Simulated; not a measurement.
# SnHClOF2 (SMILES [OH][Sn]([F])([F])[Cl]): SVWN5/def2-SVP (core potential)

What is the energy change on altering one bond length of SnHClOF2 at SVWN5/def2-SVP (core potential)? 

The calculation is run with an electronic-structure code.

119 further runs of the same task are left out: 1 that didn't finish, 118 set aside as unsound or not needed. Runs told in other sessions of the task aren't counted.

## Step 1: The structure to begin with

SnHClOF2 has 6 atoms, charge 0, and is taken as a singlet. As SMILES, `[OH][Sn]([F])([F])[Cl]`. Geometry: relaxed at PBE0-D4/def2-TZVP. This is one conformer, not always the lowest.

Bond lengths: O1–Sn2 1.922 Å, Sn2–F3 1.884 Å, Sn2–F4 1.892 Å, Sn2–Cl5 2.279 Å, O1–H6 0.962 Å. Angles: O1–Sn2–F3 106.5°, O1–Sn2–F4 110.4°, O1–Sn2–Cl5 114.9°, F3–Sn2–F4 106.2°, F3–Sn2–Cl5 110.3°, F4–Sn2–Cl5 108.2°, Sn2–O1–H6 113.6°.

## Step 2: The energy at SVWN5/def2-SVP (core potential)

run.yaml

```yaml
crystal:
  periodic: [false, false, false]
  atoms:
    - {symbol: O, position_ang: [-0.464000, 0.283900, 1.476300]}
    - {symbol: Sn, position_ang: [0.252400, -0.175700, -0.247500]}
    - {symbol: F, position_ang: [1.982500, -0.856500, 0.056700]}
    - {symbol: F, position_ang: [-0.743300, -1.587100, -1.019700]}
    - {symbol: Cl, position_ang: [0.329400, 1.540600, -1.744400]}
    - {symbol: H, position_ang: [-1.315000, 0.730600, 1.432500]}
basis:
  gaussian: {orbitals: def2-SVP}
hamiltonian: {xc: {name: SVWN5}}
accuracy: high
output: {orbitals: {seedname: orbitals}}
```

Run with:

```
$ dft run run.yaml --threads 1 --pin off --max-ram 3480MiB --events-out events.jsonl --progress --plain --runs-dir runs
```

What it wrote:

```text
Warning: RAYON_NUM_THREADS=1 ignored (pool sized by the plan → 1); use --threads N
Functional definition: SVWN5
  name "SVWN5"
  exchange = slater_x
  correlation = vwn5_c
1947 factors; integrals over basis functions are off by at most 3.3e-9 eV
mean field evaluation 1: about -25736.3340 eV, gradient 7.2e1 eV
mean field evaluation 2: about -25662.3374 eV, gradient 1.9e2 eV
mean field evaluation 4: about -25744.5408 eV, gradient 2.4e1 eV
mean field evaluation 8: about -25745.5317 eV, gradient 7.9e-1 eV
mean field evaluation 16: about -25745.5318 eV, gradient 5.8e-5 eV
mean field -25745.53177879 eV, -946.1308419224 hartree, gradient 3.8e-8 eV, S^2 0.000000; 0 other end points of the search recorded, 0 dependent functions left out
reference -25745.53178256 eV, -946.1308420609 hartree; 33, 33 occupied and 58, 58 virtual orbitals, 1947 factors
Total energy: -25745.53178256 eV, -946.1308420609 hartree
```

Run time: 5.1 s. Hardware: 1 thread of Arm Neoverse V2, shared host; peak memory 0.22 GiB.

## Step 3: The distorted shape, same level

input.yaml

```yaml
crystal:
  periodic: [false, false, false]
  atoms:
    - {symbol: O, position_ang: [0.216798, -0.073459, 1.511340]}
    - {symbol: Sn, position_ang: [0.933198, -0.533059, -0.212460]}
    - {symbol: F, position_ang: [2.663298, -1.213859, 0.091740]}
    - {symbol: F, position_ang: [-0.062502, -1.944459, -0.984660]}
    - {symbol: Cl, position_ang: [1.010198, 1.183241, -1.709360]}
    - {symbol: H, position_ang: [-1.315000, 0.730600, 1.432500]}
basis:
  gaussian:
    orbitals: def2-SVP
hamiltonian:
  xc: {name: SVWN5}
accuracy: high
output:
  orbitals: {seedname: orbitals}
```

Run with:

```
$ dft run input.yaml --threads 1 --pin off --max-ram 3480MiB --events-out events.jsonl --progress --plain --runs-dir runs
```

What it wrote:

```text
Warning: RAYON_NUM_THREADS=1 ignored (pool sized by the plan → 1); use --threads N
[... 4 set-up lines as earlier in the session ...]
1949 factors; integrals over basis functions are off by at most 3.1e-9 eV
mean field evaluation 1: about -25730.0574 eV, gradient 7.7e1 eV
mean field evaluation 2: about -25604.1681 eV, gradient 2.0e2 eV
mean field evaluation 4: about -25740.4314 eV, gradient 2.0e1 eV
mean field evaluation 8: about -25741.9072 eV, gradient 2.3e0 eV
mean field evaluation 16: about -25741.9170 eV, gradient 5.8e-3 eV
mean field -25741.91704822 eV, -945.9980030239 hartree, gradient 8.5e-9 eV, S^2 0.000000; 0 other end points of the search recorded, 0 dependent functions left out
reference -25741.91705211 eV, -945.9980031669 hartree; 33, 33 occupied and 58, 58 virtual orbitals, 1949 factors
Total energy: -25741.91705211 eV, -945.9980031669 hartree
```

Wall time 5.1 s (1 thread of Arm Neoverse V2, shared host); peak memory 0.22 GiB.

## Step 4: Results

Level: SVWN5/def2-SVP (core potential).

| quantity | value |
| --- | --- |
| first shape: total energy | -946.13084 Eh |
| first shape: HOMO energy | -8.21 eV |
| first shape: LUMO energy | -3.90 eV |
| first shape: HOMO–LUMO gap | 4.31 eV |
| distorted shape: total energy | -945.99800 Eh |
| distorted shape: HOMO energy | -7.75 eV |
| distorted shape: LUMO energy | -5.73 eV |
| distorted shape: HOMO–LUMO gap | 2.02 eV |
| energy change with the O1–H6 bond stretched from 0.962 to 1.732 Å | 3.615 eV |

**Reading.** One bond (distorted shape) is far stretched, which a spin-restricted single reference describes badly; a broken-symmetry solution may lie lower. With the O1–H6 bond stretched from 0.962 to 1.732 Å the energy rises by 3.61 eV (349 kJ/mol). The first shape isn't relaxed at this level, so the change isn't measured from a minimum. A restricted reference can't describe the breaking bond well at this length.
